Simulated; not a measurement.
# BeS (zincblende type): how the settings move a single-point run

How sensitive is a single-point run of BeS (zincblende type) to its settings? A reference run comes first, then one run with altered input.

Computed with an electronic-structure code (reference: DFT, r2SCAN, all-electron LAPW, scalar-relativistic, unless a step's input says otherwise).

1 further run of the same task is left out (it didn't finish).

### Step 1. Starting point

It takes space group F-43m (No. 216, cubic). The conventional cell has a = 3.915 Å, b = 3.915 Å, c = 3.915 Å, α = 90.00°, β = 90.00°, γ = 90.00°. Be (site symmetry -43m) has 4 S at 1.70 Å as nearest neighbours. Around S (site symmetry -43m) lie 4 Be at 1.70 Å.

Structure file:

```xyz
2
Lattice="0.0000 1.9575 1.9575 1.9575 0.0000 1.9575 1.9575 1.9575 0.0000" Properties=species:S:1:pos:R:3 pbc="T T T"
Be    0.0000    0.0000    0.0000
S     0.9787    0.9787    0.9787
```

### Step 2. The reference run

Contents of input.yaml:

```yaml
crystal:
  lattice:
    - [0.0, 1.957482917, 1.957482917]
    - [1.957482917, 0.0, 1.957482917]
    - [1.957482917, 1.957482917, 0.0]
  atoms:
    - { symbol: Be, position: [0.0, 0.0, 0.0] }
    - { symbol: S, position: [0.25, 0.25, 0.25] }
kpoints:
  mp_grid: { grid: [15, 15, 15] }
scf:
  occupations: { method: fermi_dirac, width: 0.05 }
hamiltonian:
  xc: r2scan
  pseudopotentials: { kind: all_electron, lapw: { basis_error: 0.001 } }
output:
  forces: true
  stress: true
  eigenvalues: true
  populations: true
```

Run with:

```
$ dft run input.yaml --threads 1 --pin off --max-ram 2048MiB --backend cpu --events-out ev --progress --plain --runs-dir out
```

From the output:

```text
[...]
Basis set: ecut = 390.70451522431426 eV, 259 PW (Γ), exchange–correlation at level 3
[...]
k-points: 120 of 3375 (time reversal used)
[...]
SCF iter   1: F=—  HF=-11266.345043 eV  |F-HF|=—  |Δ(HF+E_count)|=         —  Δρ=1.09e-1  dr2=1.62e0  dr2_τ=6.66e-1  ethr=9.00e-3  ⟨swp⟩=2.0  Hψ=11229  notcnv=0
preconditioner: auto → none  [insulator: Δε(μ)=1.318 eV  Ē_g=17.928 eV  σ=0.050 eV  W_gap=1.00  n_scr=8 (ndim 8)  ℏωp=27.1 eV  f_vac=0.000  D(μ)=0.00/eV (n_scr^D=0)  ε∞_Penn≈3.3]
SCF iter   2: F=—  HF=-11266.094252 eV  |F-HF|=—  |Δ(HF+E_count)|=   2.51e-1  Δρ=4.38e-2  dr2=2.56e-1  dr2_τ=6.84e-2  ethr=9.00e-3  ⟨swp⟩=2.0  Hψ=4203  notcnv=0
[...]
SCF iter   5: F=—  HF=-11266.150534 eV  |F-HF|=—  |Δ(HF+E_count)|=   5.94e-6  Δρ=1.22e-4  dr2=8.89e-7  dr2_τ=2.42e-6  ethr=2.70e-7  ⟨swp⟩=3.0  Hψ=4156  notcnv=0
SCF iter   6: F=-11266.150540 eV  HF=-11266.150540 eV  |F-HF|=8.77e-8  |Δ(HF+E_count)|=   5.56e-6  Δρ=1.94e-5  dr2=3.04e-8  dr2_τ=1.75e-8  ethr=4.94e-9  ⟨swp⟩=3.0  Hψ=4203  notcnv=0
[...]
SCF converged after 6 iterations
Free energy (F): -11266.150540 eV
[...]
E sigma→0 (E₀):  -11266.150540 eV
[...]
Fermi energy:    17.497116 eV
[...]
  P = ⅓ Tr σ = 209.3684 GPa (2093.684 kbar)
[...]
```

Run time: 18 s. Hardware: 1 thread of Arm Neoverse V1, shared host; peak memory 0.34 GiB.

### Step 3. A run with other settings

Changes to input.yaml since step 2:

```diff
@@ -11,3 +11,5 @@
 scf:
-  occupations: { method: fermi_dirac, width: 0.05 }
+  occupations: { method: gaussian, width: 0.005 }
+  convergence: { dr2_threshold: 0.0001 }
+  lower_state_search: light
 hamiltonian:
```

Run with:

```
$ dft run input.yaml --threads 1 --pin off --max-ram 2048MiB --backend cpu --events-out ev --progress --plain --runs-dir out
```

What it wrote (excerpt; [...] marks lines left out):

```text
Warning: scf.convergence.dr2_threshold = 1e-4 eV is looser than this run's default, which is 1e-7 eV or tighter. The error in the forces grows as the threshold's square root, so leave the key out unless less accurate forces are enough
Warning: output.stress: scf.convergence.dr2_threshold = 1e-4 eV is looser than the 1e-7 eV advised for a printed stress on datasets or a basis made for the crystal, by an estimate of what a threshold leaves in their stress. Set scf.convergence.dr2_threshold to 1e-7 eV or tighter
Be: projections on atomic orbitals take those of the free atom 1s2 2s2, of charge +0.00 (hamiltonian.pseudopotentials.projection_atoms)
S: projections on atomic orbitals take those of the free atom 1s2 2s2 2p6 3s2 3p4, of charge +0.00 (hamiltonian.pseudopotentials.projection_atoms)
LAPW: plane waves up to 10.127 Å⁻¹, error target 1.0e-3 eV per atom; small_component_spin mean_spin; Be in spheres of 0.769 Å, 4 of its electrons in bands, Dirac shells []; S in spheres of 0.926 Å, 14 of its electrons in bands, Dirac shells []
[...]
Pseudopotentials: kind: all_electron
Pseudopotential: Be, LAPW, valence charge 4, Koelling and Harmon's equation, gaussian nucleus
Pseudopotential: S, LAPW, valence charge 14, Koelling and Harmon's equation, gaussian nucleus
Functional definition: r2SCAN
[...]
Crystal: 2 atoms, lattice volume = 15.001 Å³
Basis set: ecut = 390.70451522431426 eV, 259 PW (Γ), exchange–correlation at level 3
Bands: 13, of which v1, the nominal top of the filled ones, is band 9 counted from 1 (8 counted from 0)
Symmetry: 24 space group operations
Space group: F-43m (ITA 216), of the structure as read, at distance tolerance 2.5e-5 Å
k-points: 120 of 3375 (time reversal used)
[...]
SCF iter   1: F=—  HF=-11266.345043 eV  |F-HF|=—  |Δ(HF+E_count)|=         —  Δρ=1.09e-1  dr2=1.62e0  dr2_τ=6.66e-1  ethr=9.00e-3  ⟨swp⟩=2.0  Hψ=11229  notcnv=0
[...]
the basis was enlarged: its passes take 985.0 KiB over the memory plan, 1 of 1 planned eigensolver slots
SCF iter   5: F=-11266.150539 eV  HF=-11266.150534 eV  |F-HF|=4.46e-6  |Δ(HF+E_count)|=   5.86e-6  Δρ=1.23e-4  dr2=8.92e-7  dr2_τ=2.45e-6  ethr=2.71e-7  ⟨swp⟩=3.0  Hψ=4629  notcnv=0
[...]
SCF converged after 5 iterations
Free energy (F): -11266.150539 eV
[...]
E sigma→0 (E₀):  -11266.150539 eV
Fermi energy:    17.505674 eV
[...]
--- Forces (eV/Å), atoms counted from 1 ---
  atom   1  Be     0.00000000     0.00000000    -0.00000000
  atom   2  S     -0.00000000     0.00000000    -0.00000000
[...]
--- Stress (GPa, compression-positive) ---
      209.382307       0.000000      -0.000000
        0.000000     209.382307       0.000000
       -0.000000       0.000000     209.382307
  P = ⅓ Tr σ = 209.3823 GPa (2093.823 kbar)
--- Band table (eV; the first three rows and the last of 120) ---
  k-point 0: bands = ["-193.1358", "-135.7722", "-135.7722", "-135.7722", "-83.9279", "-3.8738", "16.9342", "16.9342", "16.9342", "21.6580", "21.6580", "21.6580", "30.8382"]
[...]
--- Löwdin populations: 2 sites ---
  site symbol       q [e]
     0     Be      2.5123
     1      S     17.0462
  spilling = 0.022078 (of n_electrons = 20.000000)
```

It took 17 s on 1 thread of Arm Neoverse V1, shared host; peak memory 0.34 GiB.

### Step 4. A look at that input

This run ends as converged, with warnings (force scf threshold loose, stress scf threshold loose). Its log warns: «scf.convergence.dr2_threshold = 1e-4 eV is looser than this run's default, which is 1e-7 eV or tighter. The error in the forces grows as the threshold's square root ...»

The threshold asked is loose, but the program put off the close and ended at dr2 = 8.9e-7, so little accuracy was lost here.

To undo it: delete scf.convergence.dr2_threshold (the default then holds).

Changing the smearing, convergence setting and search for lower states leaves the energy as it was (0.0 meV/atom). Cost: 5 SCF cycles against 6.

### Step 5. All runs together

| run | ending | energy change | pressure (GPa) | gap (eV) | force (eV/Å) | cycles | time |
| --- | --- | --- | --- | --- | --- | --- | --- |
| reference | converged | 0 | 209.4 | 1.14 | 0.00 | 6 | 18 s |
| 1: occupations.method gaussian, occupations.width 0.005, dr2_threshold 0.0001, lower_state_search light | converged | 0.0 meV/atom (σ→0) | 209.4 | 1.14 | 0.00 | 5 | 17 s |

Residual by cycle in the longest SCF loop of each run; runs are numbered as in the table. The quantity is the density residual dr2, in eV.

```
cycle  reference    run 1
    1       1.62     1.62
    2      0.256    0.256
    3    0.00181  0.00181
    4     4.9e-5   4.9e-5
    5     8.9e-7   8.9e-7
    6     3.0e-8        -
```

What this shows: Changing the smearing, convergence setting and search for lower states hardly moves the energy: 0.0 meV/atom. Cost: 5 SCF cycles against 6. The structure is not at rest: the sound run finds 209 GPa, so these are no properties of the relaxed crystal. 

These are semilocal Kohn-Sham gaps, which aren't the measured quantity. Such gaps usually fall short of the measured ones.
